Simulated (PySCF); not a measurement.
**CH7BGe: core binding energies at several levels of theory**

How much do the core binding energies of CH7BGe (`[BH2][GeH2][CH3]`) depend on the level of theory, and what does each level cost?

Computed with PySCF 2.14.0, with density-fitted response routines of our own, on a single molecule in the gas phase. Atoms count from 0, in the outputs and in this text.

## Step 1: The starting structure

10 atoms, charge 0, multiplicity 1; geometry from: GFN2-xTB. The atoms were then displaced at random by about 0.01 Å, so the start is not that level's minimum.

Bonds of the start (Å): B0–Ge1 2.04, Ge1–C2 1.99, B0–H3 1.16, B0–H4 1.15, Ge1–H5 1.51, Ge1–H6 1.51, C2–H7 1.09, C2–H8 1.07, C2–H9 1.07.

## Step 2: Optimising the geometry at PBE0-D3(BJ)/def2-SVP

What the job is given:

```
{"job": {"xc": "PBE0", "basis": "def2-SVP", "d3": "d3bj", "grid": 1, "shake": 0.01, "kind": "geom"}, "charge": 0, "multiplicity": 1}
B      1.894680    -0.214420     0.037560
Ge     0.100920     0.693180    -0.288850
C     -1.419850    -0.485810     0.220210
H      2.360420    -0.918210    -0.758490
H      2.456000    -0.044750     1.021150
H     -0.172090     1.096680    -1.718540
H     -0.116300     1.989980     0.450580
H     -1.320520    -0.735800     1.277840
H     -1.374580    -1.400120    -0.327030
H     -2.358250    -0.001670     0.064510
```

On the command line:

```console
$ OMP_NUM_THREADS=1 python probes_run.py task.json out
```

This one command runs all jobs of the session in turn.

Output:

```text
step   0  E = -2143.45801888  max force = 0.029026
step   1  E = -2143.46488095  max force = 0.004185
step   2  E = -2143.46505675  max force = 0.000572
step   3  E = -2143.46506599  max force = 0.000197
optimisation converged
```

Wall time 9.7 s (1 thread of Arm Neoverse V2, shared host); peak memory 0.39 GiB.

The steps of the relaxation:

| step | energy from step 0 (eV) | largest force component (eV/Å) |
| --- | --- | --- |
| 0 | 0.0000 | 1.4926 |
| 1 | -0.1867 | 0.2152 |
| 2 | -0.1915 | 0.0294 |
| 3 | -0.1918 | 0.0101 |

Distances of close pairs at the start and the end, largest changes first:

| bond | before (Å) | after (Å) | change (Å) |
| --- | --- | --- | --- |
| B0–H4 | 1.145 | 1.209 | +0.064 |
| B0–H3 | 1.160 | 1.209 | +0.049 |
| Ge1–H6 | 1.509 | 1.545 | +0.037 |
| Ge1–H5 | 1.510 | 1.545 | +0.035 |
| C2–H8 | 1.067 | 1.099 | +0.032 |
| C2–H9 | 1.067 | 1.099 | +0.032 |
| B0–Ge1 | 2.037 | 2.061 | +0.024 |
| Ge1–C2 | 1.990 | 1.970 | -0.021 |

The final coordinates are the input of the step that follows.

| at the end point | value |
| --- | --- |
| rotational constants (GHz, main isotopes) | 11.997, 5.665, 4.299 |
| dipole moment (D) | 0.66 |

## Step 3: Core-electron binding energies: SCAN, X2C

What the job is given:

```
{"job": {"kind": "xps"}, "charge": 0, "multiplicity": 1}
B      1.900048    -0.213726    -0.034192
Ge     0.049109     0.640541    -0.335273
C     -1.328964    -0.634418     0.261071
H      2.393640    -0.941184    -0.863846
H      2.501150    -0.051889     1.001974
H     -0.215850     0.970010    -1.821479
H     -0.137336     1.948823     0.465653
H     -1.207635    -0.864034     1.329192
H     -1.269576    -1.570261    -0.311985
H     -2.323675    -0.192112     0.108916
```

With the program's defaults for keys left out, this is: delta-SCF UKS SCAN, pcX-2 on the ionised atom, pcseg-1 elsewhere, spin-free X2C.

Output:

```text
ground state, core basis on atom 0 (B), 121 functions
  cycle   1  E = -2161.02099480  |g| = 3.64e-01
  cycle   2  E = -2160.98149814  |g| = 5.02e-01
  cycle   3  E = -2161.05669801  |g| = 5.84e-02
  cycle   4  E = -2161.05798194  |g| = 1.79e-02
  cycle   5  E = -2161.05808847  |g| = 3.93e-03
  cycle   6  E = -2161.05809691  |g| = 1.17e-03
  cycle   7  E = -2161.05809748  |g| = 1.98e-04
  E(ground) = -2161.19255094 Eh
hole in B 1s of atom 0
  cycle   1  E = -2153.42133448  |g| = 1.14e+00
  cycle   2  E = -2151.44361352  |g| = 1.93e+00
  cycle   3  E = -2153.61908821  |g| = 5.41e-01
  cycle   4  E = -2153.73033571  |g| = 3.98e-01
  cycle   5  E = -2153.83667311  |g| = 9.39e-02
  cycle   6  E = -2153.84265426  |g| = 5.86e-02
  cycle   7  E = -2153.84514228  |g| = 2.39e-02
  cycle   8  E = -2153.84558504  |g| = 1.32e-02
  cycle   9  E = -2153.84573991  |g| = 8.30e-03
  cycle  10  E = -2153.84581010  |g| = 2.86e-03
  cycle  11  E = -2153.84582517  |g| = 1.09e-03
  cycle  12  E = -2153.84582899  |g| = 6.67e-04
  cycle  13  E = -2153.84583141  |g| = 4.62e-04
  E(ion) = -2153.98011200 Eh   <S^2> = 1.0037   hole on atom = 1.000   binding energy = 196.260 eV
ground state, core basis on atom 2 (C), 121 functions
  cycle   1  E = -2161.06826300  |g| = 5.72e-02
  cycle   2  E = -2161.06824244  |g| = 1.88e-02
  cycle   3  E = -2161.06826840  |g| = 1.70e-02
  cycle   4  E = -2161.06836187  |g| = 2.40e-03
  cycle   5  E = -2161.06836271  |g| = 3.89e-04
  E(ground) = -2161.20036806 Eh
hole in C 1s of atom 2
  cycle   1  E = -2149.82416678  |g| = 1.50e+00
  cycle   2  E = -2149.20641351  |g| = 1.77e+00
  cycle   3  E = -2150.36275729  |g| = 3.04e-01
  cycle   4  E = -2150.39938776  |g| = 6.47e-02
  cycle   5  E = -2150.40131331  |g| = 1.70e-02
  cycle   6  E = -2150.40148905  |g| = 5.88e-03
  cycle   7  E = -2150.40151476  |g| = 1.80e-03
  cycle   8  E = -2150.40152135  |g| = 7.16e-04
  cycle   9  E = -2150.40151860  |g| = 2.33e-04
  E(ion) = -2150.53318405 Eh   <S^2> = 0.7688   hole on atom = 1.000   binding energy = 290.269 eV
```

It took 6.7 s on 1 thread of Arm Neoverse V2, shared host; peak memory 0.39 GiB.

Binding energies by hole, beside the orbital energy of the ground state; the difference holds orbital relaxation and, for a density functional, its self-interaction error:

| hole | stands for | environment | ΔSCF (eV) | −ε (eV) | ⟨S²⟩ |
| --- | --- | --- | --- | --- | --- |
| B1s on B0 | B0 | boron bonded to Ge, 2 H | 196.26 (doubtful) | 180.9 | 1.004 |
| C1s on C2 | C2 | methyl carbon bonded to Ge | 290.27 | 273.6 | 0.769 |

Doubtful: the ion did not converge, its hole moved, or its ⟨S²⟩ is well above 0.75.

## Step 4: X-ray photoelectron lines: B3LYP, X2C

Same as in step 3 but for these lines:

```diff
@@ -1,2 +1,2 @@
-{"job": {"kind": "xps"}, "charge": 0, "multiplicity": 1}
+{"job": {"kind": "xps", "xc": "B3LYP"}, "charge": 0, "multiplicity": 1}
 B      1.900048    -0.213726    -0.034192
```

Method: delta-SCF UKS B3LYP, pcX-2 on the ionised atom, pcseg-1 elsewhere, spin-free X2C.

Output:

```text
ground state, core basis on atom 0 (B), 121 functions
  cycle   1  E = -2161.17339855  |g| = 2.96e-01
  cycle   2  E = -2161.15786556  |g| = 3.74e-01
  cycle   3  E = -2161.19714833  |g| = 3.57e-02
  cycle   4  E = -2161.19755215  |g| = 1.14e-02
  cycle   5  E = -2161.19759409  |g| = 1.82e-03
  cycle   6  E = -2161.19759552  |g| = 4.35e-04
  E(ground) = -2161.20129081 Eh
hole in B 1s of atom 0
  cycle   1  E = -2153.54712102  |g| = 1.14e+00
  cycle   2  E = -2151.71056732  |g| = 1.88e+00
  cycle   3  E = -2153.77167024  |g| = 5.27e-01
  cycle   4  E = -2153.93672413  |g| = 2.40e-01
  cycle   5  E = -2153.96860788  |g| = 6.99e-02
  cycle   6  E = -2153.97159372  |g| = 1.21e-02
  cycle   7  E = -2153.97175581  |g| = 5.08e-03
  cycle   8  E = -2153.97184517  |g| = 3.60e-03
  cycle   9  E = -2153.97191973  |g| = 3.19e-03
  cycle  10  E = -2153.97195040  |g| = 1.95e-03
  cycle  11  E = -2153.97195331  |g| = 7.11e-04
  cycle  12  E = -2153.97195377  |g| = 4.24e-04
  E(ion) = -2153.97563321 Eh   <S^2> = 0.8383   hole on atom = 1.000   binding energy = 196.620 eV
ground state, core basis on atom 2 (C), 121 functions
  cycle   1  E = -2161.20557059  |g| = 4.16e-02
  cycle   2  E = -2161.20554350  |g| = 1.59e-02
  cycle   3  E = -2161.20554226  |g| = 1.57e-02
  cycle   4  E = -2161.20560635  |g| = 6.12e-04
  cycle   5  E = -2161.20560728  |g| = 1.09e-04
  E(ground) = -2161.20917521 Eh
hole in C 1s of atom 2
  cycle   1  E = -2149.96645829  |g| = 1.51e+00
  cycle   2  E = -2149.46071796  |g| = 1.72e+00
  cycle   3  E = -2150.51034255  |g| = 2.47e-01
  cycle   4  E = -2150.53539734  |g| = 3.99e-02
  cycle   5  E = -2150.53622480  |g| = 7.77e-03
  cycle   6  E = -2150.53627143  |g| = 2.37e-03
  cycle   7  E = -2150.53627609  |g| = 8.89e-04
  cycle   8  E = -2150.53627697  |g| = 2.96e-04
  E(ion) = -2150.53991489 Eh   <S^2> = 0.7606   hole on atom = 1.000   binding energy = 290.325 eV
```

It took 7.5 s on 1 thread of Arm Neoverse V2, shared host; peak memory 0.46 GiB.

Binding energies by hole, beside the orbital energy of the ground state; the difference holds orbital relaxation and, for a density functional, its self-interaction error:

| hole | stands for | environment | ΔSCF (eV) | −ε (eV) | ⟨S²⟩ |
| --- | --- | --- | --- | --- | --- |
| B1s on B0 | B0 | boron bonded to Ge, 2 H | 196.62 | 184.5 | 0.838 |
| C1s on C2 | C2 | methyl carbon bonded to Ge | 290.33 | 276.9 | 0.761 |

## Step 5: Core-electron binding energies: PBE0, X2C

Same as in step 4 but for these lines:

```diff
@@ -1,2 +1,2 @@
-{"job": {"kind": "xps", "xc": "B3LYP"}, "charge": 0, "multiplicity": 1}
+{"job": {"kind": "xps", "xc": "PBE0"}, "charge": 0, "multiplicity": 1}
 B      1.900048    -0.213726    -0.034192
```

Level: delta-SCF UKS PBE0, pcX-2 on the ionised atom, pcseg-1 elsewhere, spin-free X2C.

Output:

```text
ground state, core basis on atom 0 (B), 121 functions
  cycle   1  E = -2160.75832482  |g| = 2.53e-01
  cycle   2  E = -2160.75229851  |g| = 2.91e-01
  cycle   3  E = -2160.77568708  |g| = 2.73e-02
  cycle   4  E = -2160.77591631  |g| = 8.73e-03
  cycle   5  E = -2160.77594382  |g| = 1.24e-03
  cycle   6  E = -2160.77594428  |g| = 3.13e-04
  E(ground) = -2160.77889679 Eh
hole in B 1s of atom 0
  cycle   1  E = -2153.14846942  |g| = 1.15e+00
  cycle   2  E = -2151.47124769  |g| = 1.79e+00
  cycle   3  E = -2153.37240386  |g| = 5.23e-01
  cycle   4  E = -2153.55001779  |g| = 1.91e-01
  cycle   5  E = -2153.56888712  |g| = 6.10e-02
  cycle   6  E = -2153.57121795  |g| = 1.31e-02
  cycle   7  E = -2153.57146160  |g| = 7.67e-03
  cycle   8  E = -2153.57166213  |g| = 6.06e-03
  cycle   9  E = -2153.57184952  |g| = 5.19e-03
  cycle  10  E = -2153.57189229  |g| = 2.67e-03
  cycle  11  E = -2153.57189971  |g| = 1.90e-03
  cycle  12  E = -2153.57190368  |g| = 9.73e-04
  cycle  13  E = -2153.57190698  |g| = 5.02e-04
  cycle  14  E = -2153.57190653  |g| = 6.28e-05
  E(ion) = -2153.57485567 Eh   <S^2> = 0.8959   hole on atom = 1.000   binding energy = 196.032 eV
ground state, core basis on atom 2 (C), 121 functions
  cycle   1  E = -2160.78397910  |g| = 5.73e-02
  cycle   2  E = -2160.78396939  |g| = 1.31e-02
  cycle   3  E = -2160.78395756  |g| = 1.51e-02
  cycle   4  E = -2160.78401873  |g| = 5.47e-04
  cycle   5  E = -2160.78401851  |g| = 9.79e-05
  E(ground) = -2160.78686233 Eh
hole in C 1s of atom 2
  cycle   1  E = -2149.56515862  |g| = 1.51e+00
  cycle   2  E = -2149.19796960  |g| = 1.60e+00
  cycle   3  E = -2150.11078603  |g| = 2.35e-01
  cycle   4  E = -2150.13394828  |g| = 3.49e-02
  cycle   5  E = -2150.13458774  |g| = 6.52e-03
  cycle   6  E = -2150.13462376  |g| = 2.33e-03
  cycle   7  E = -2150.13463058  |g| = 9.53e-04
  cycle   8  E = -2150.13463095  |g| = 2.85e-04
  E(ion) = -2150.13753875 Eh   <S^2> = 0.7640   hole on atom = 1.000   binding energy = 289.783 eV
```

It took 7.6 s on 1 thread of Arm Neoverse V2, shared host; peak memory 0.46 GiB.

Binding energies by hole, beside the orbital energy of the ground state; the difference holds orbital relaxation and, for a density functional, its self-interaction error:

| hole | stands for | environment | ΔSCF (eV) | −ε (eV) | ⟨S²⟩ |
| --- | --- | --- | --- | --- | --- |
| B1s on B0 | B0 | boron bonded to Ge, 2 H | 196.03 (doubtful) | 185.5 | 0.896 |
| C1s on C2 | C2 | methyl carbon bonded to Ge | 289.78 | 278.3 | 0.764 |

Doubtful: the ion did not converge, its hole moved, or its ⟨S²⟩ is well above 0.75.

## Step 6: Core-electron binding energies: PBE, X2C

Same as in step 5 but for these lines:

```diff
@@ -1,2 +1,2 @@
-{"job": {"kind": "xps", "xc": "PBE0"}, "charge": 0, "multiplicity": 1}
+{"job": {"kind": "xps", "xc": "PBE"}, "charge": 0, "multiplicity": 1}
 B      1.900048    -0.213726    -0.034192
```

Method: delta-SCF UKS PBE, pcX-2 on the ionised atom, pcseg-1 elsewhere, spin-free X2C.

Output:

```text
ground state, core basis on atom 0 (B), 121 functions
  cycle   1  E = -2160.66529038  |g| = 3.90e-01
  cycle   2  E = -2160.59189187  |g| = 6.23e-01
  cycle   3  E = -2160.70619757  |g| = 8.37e-02
  cycle   4  E = -2160.70864942  |g| = 2.35e-02
  cycle   5  E = -2160.70884498  |g| = 4.76e-03
  cycle   6  E = -2160.70885588  |g| = 1.39e-03
  cycle   7  E = -2160.70885189  |g| = 2.08e-04
  E(ground) = -2160.71294994 Eh
hole in B 1s of atom 0
  cycle   1  E = -2153.09191764  |g| = 1.15e+00
  cycle   2  E = -2150.81776021  |g| = 2.08e+00
  cycle   3  E = -2153.28436053  |g| = 5.66e-01
  cycle   4  E = -2153.22293356  |g| = 6.33e-01
  cycle   5  E = -2153.50984611  |g| = 1.18e-01
  cycle   6  E = -2153.50803556  |g| = 1.45e-01
  cycle   7  E = -2153.52272582  |g| = 6.03e-02
  cycle   8  E = -2153.52464996  |g| = 3.43e-02
  cycle   9  E = -2153.52557917  |g| = 7.71e-03
  cycle  10  E = -2153.52562878  |g| = 9.96e-04
  cycle  11  E = -2153.52562805  |g| = 5.57e-04
  cycle  12  E = -2153.52562857  |g| = 2.58e-04
  E(ion) = -2153.52973402 Eh   <S^2> = 0.9321   hole on atom = 1.000   binding energy = 195.465 eV
ground state, core basis on atom 2 (C), 121 functions
  cycle   1  E = -2160.71688292  |g| = 7.14e-02
  cycle   2  E = -2160.71679021  |g| = 2.31e-02
  cycle   3  E = -2160.71658732  |g| = 3.54e-02
  cycle   4  E = -2160.71693014  |g| = 1.48e-03
  cycle   5  E = -2160.71693131  |g| = 2.70e-04
  E(ground) = -2160.72087622 Eh
hole in C 1s of atom 2
  cycle   1  E = -2149.50800752  |g| = 1.52e+00
  cycle   2  E = -2148.58852569  |g| = 1.99e+00
  cycle   3  E = -2150.03249208  |g| = 3.21e-01
  cycle   4  E = -2150.07483760  |g| = 8.47e-02
  cycle   5  E = -2150.07889662  |g| = 1.94e-02
  cycle   6  E = -2150.07917746  |g| = 4.38e-03
  cycle   7  E = -2150.07919032  |g| = 1.16e-03
  cycle   8  E = -2150.07918952  |g| = 2.78e-04
  E(ion) = -2150.08321597 Eh   <S^2> = 0.7614   hole on atom = 1.000   binding energy = 289.465 eV
```

Run time: 4.2 s. Hardware: 1 thread of Arm Neoverse V2, shared host; peak memory 0.46 GiB.

Binding energies by hole, beside the orbital energy of the ground state; the difference holds orbital relaxation and, for a density functional, its self-interaction error:

| hole | stands for | environment | ΔSCF (eV) | −ε (eV) | ⟨S²⟩ |
| --- | --- | --- | --- | --- | --- |
| B1s on B0 | B0 | boron bonded to Ge, 2 H | 195.47 (doubtful) | 177.9 | 0.932 |
| C1s on C2 | C2 | methyl carbon bonded to Ge | 289.47 | 269.1 | 0.761 |

Doubtful: the ion did not converge, its hole moved, or its ⟨S²⟩ is well above 0.75.

## Step 7: X-ray photoelectron lines: HF, X2C

Same as in step 6 but for these lines:

```diff
@@ -1,2 +1,2 @@
-{"job": {"kind": "xps", "xc": "PBE"}, "charge": 0, "multiplicity": 1}
+{"job": {"kind": "xps", "xc": "HF"}, "charge": 0, "multiplicity": 1}
 B      1.900048    -0.213726    -0.034192
```

Level: delta-SCF UKS HF, pcX-2 on the ionised atom, pcseg-1 elsewhere, spin-free X2C.

Output:

```text
ground state, core basis on atom 0 (B), 121 functions
  cycle   1  E = -2158.88803126  |g| = 2.73e-01
  cycle   2  E = -2158.92313557  |g| = 7.71e-02
  cycle   3  E = -2158.92602867  |g| = 2.04e-02
  cycle   4  E = -2158.92623831  |g| = 4.12e-03
  cycle   5  E = -2158.92624748  |g| = 1.38e-03
  cycle   6  E = -2158.92624883  |g| = 3.66e-04
  E(ground) = -2158.92624883 Eh
hole in B 1s of atom 0
  cycle   1  E = -2151.29916700  |g| = 1.13e+00
  cycle   2  E = -2151.50048503  |g| = 5.89e-01
  cycle   3  E = -2151.68519669  |g| = 1.80e-01
  cycle   4  E = -2151.70502847  |g| = 3.92e-02
  cycle   5  E = -2151.70737779  |g| = 1.99e-02
  cycle   6  E = -2151.70837825  |g| = 7.71e-03
  cycle   7  E = -2151.70857854  |g| = 3.33e-03
  cycle   8  E = -2151.70860959  |g| = 1.71e-03
  cycle   9  E = -2151.70861965  |g| = 8.09e-04
  cycle  10  E = -2151.70862203  |g| = 3.42e-04
  E(ion) = -2151.70862203 Eh   <S^2> = 0.7800   hole on atom = 1.000   binding energy = 196.402 eV
ground state, core basis on atom 2 (C), 121 functions
  cycle   1  E = -2158.93463472  |g| = 2.71e-02
  cycle   2  E = -2158.93473192  |g| = 3.79e-03
  cycle   3  E = -2158.93473720  |g| = 1.41e-03
  cycle   4  E = -2158.93473788  |g| = 3.68e-04
  E(ground) = -2158.93473788 Eh
hole in C 1s of atom 2
  cycle   1  E = -2147.70954808  |g| = 1.49e+00
  cycle   2  E = -2148.06165375  |g| = 7.95e-01
  cycle   3  E = -2148.27245938  |g| = 9.97e-02
  cycle   4  E = -2148.27693199  |g| = 2.07e-02
  cycle   5  E = -2148.27762196  |g| = 1.22e-02
  cycle   6  E = -2148.27800543  |g| = 4.09e-03
  cycle   7  E = -2148.27804957  |g| = 1.05e-03
  cycle   8  E = -2148.27805217  |g| = 3.39e-04
  E(ion) = -2148.27805217 Eh   <S^2> = 0.7882   hole on atom = 1.000   binding energy = 289.983 eV
```

Wall time 3.9 s (1 thread of Arm Neoverse V2, shared host); peak memory 0.46 GiB.

The holes in one table. −ε is the ground-state orbital energy:

| hole | stands for | environment | ΔSCF (eV) | −ε (eV) | ⟨S²⟩ |
| --- | --- | --- | --- | --- | --- |
| B1s on B0 | B0 | boron bonded to Ge, 2 H | 196.40 | 207.5 | 0.780 |
| C1s on C2 | C2 | methyl carbon bonded to Ge | 289.98 | 305.4 | 0.788 |

## Step 8: Core holes by ΔSCF: SCAN, X2C

Same as in step 7 but for these lines:

```diff
@@ -1,2 +1,2 @@
-{"job": {"kind": "xps", "xc": "HF"}, "charge": 0, "multiplicity": 1}
+{"job": {"kind": "xps", "basis": "pcX-1"}, "charge": 0, "multiplicity": 1}
 B      1.900048    -0.213726    -0.034192
```

Method: delta-SCF UKS SCAN, pcX-1 on the ionised atom, pcseg-1 elsewhere, spin-free X2C.

Output:

```text
ground state, core basis on atom 0 (B), 100 functions
  cycle   1  E = -2161.00828789  |g| = 3.60e-01
  cycle   2  E = -2160.96810310  |g| = 5.01e-01
  cycle   3  E = -2161.04358412  |g| = 5.62e-02
  cycle   4  E = -2161.04479783  |g| = 1.66e-02
  cycle   5  E = -2161.04489228  |g| = 3.87e-03
  cycle   6  E = -2161.04489859  |g| = 1.07e-03
  cycle   7  E = -2161.04489855  |g| = 1.74e-04
  E(ground) = -2161.17919149 Eh
hole in B 1s of atom 0
  cycle   1  E = -2153.41232492  |g| = 1.14e+00
  cycle   2  E = -2151.45868718  |g| = 1.89e+00
  cycle   3  E = -2153.59918690  |g| = 5.50e-01
  cycle   4  E = -2153.74137464  |g| = 3.58e-01
  cycle   5  E = -2153.82470857  |g| = 9.42e-02
  cycle   6  E = -2153.83131207  |g| = 4.54e-02
  cycle   7  E = -2153.83285709  |g| = 2.02e-02
  cycle   8  E = -2153.83320999  |g| = 9.89e-03
  cycle   9  E = -2153.83330321  |g| = 8.14e-03
  cycle  10  E = -2153.83337176  |g| = 2.64e-03
  cycle  11  E = -2153.83338855  |g| = 8.87e-04
  cycle  12  E = -2153.83339323  |g| = 6.47e-04
  cycle  13  E = -2153.83339565  |g| = 4.22e-04
  E(ion) = -2153.96786805 Eh   <S^2> = 0.9850   hole on atom = 1.000   binding energy = 196.230 eV
ground state, core basis on atom 2 (C), 100 functions
  cycle   1  E = -2161.04753599  |g| = 3.20e-02
  cycle   2  E = -2161.04720507  |g| = 4.51e-02
  cycle   3  E = -2161.04774446  |g| = 4.26e-03
  cycle   4  E = -2161.04775072  |g| = 1.69e-03
  cycle   5  E = -2161.04775140  |g| = 2.10e-04
  E(ground) = -2161.17980414 Eh
hole in C 1s of atom 2
  cycle   1  E = -2149.80722946  |g| = 1.50e+00
  cycle   2  E = -2149.20052014  |g| = 1.75e+00
  cycle   3  E = -2150.33932490  |g| = 3.13e-01
  cycle   4  E = -2150.37876481  |g| = 5.66e-02
  cycle   5  E = -2150.38049767  |g| = 1.70e-02
  cycle   6  E = -2150.38072107  |g| = 3.71e-03
  cycle   7  E = -2150.38073173  |g| = 1.62e-03
  cycle   8  E = -2150.38073562  |g| = 6.15e-04
  cycle   9  E = -2150.38073766  |g| = 1.67e-04
  E(ion) = -2150.51244823 Eh   <S^2> = 0.7685   hole on atom = 1.000   binding energy = 290.274 eV
```

Run time: 5.5 s. Hardware: 1 thread of Arm Neoverse V2, shared host; peak memory 0.46 GiB.

Binding energies by hole, beside the orbital energy of the ground state; the difference holds orbital relaxation and, for a density functional, its self-interaction error:

| hole | stands for | environment | ΔSCF (eV) | −ε (eV) | ⟨S²⟩ |
| --- | --- | --- | --- | --- | --- |
| B1s on B0 | B0 | boron bonded to Ge, 2 H | 196.23 (doubtful) | 180.7 | 0.985 |
| C1s on C2 | C2 | methyl carbon bonded to Ge | 290.27 | 273.5 | 0.768 |

Doubtful: the ion did not converge, its hole moved, or its ⟨S²⟩ is well above 0.75.

(Continued in part 2 of 2.)
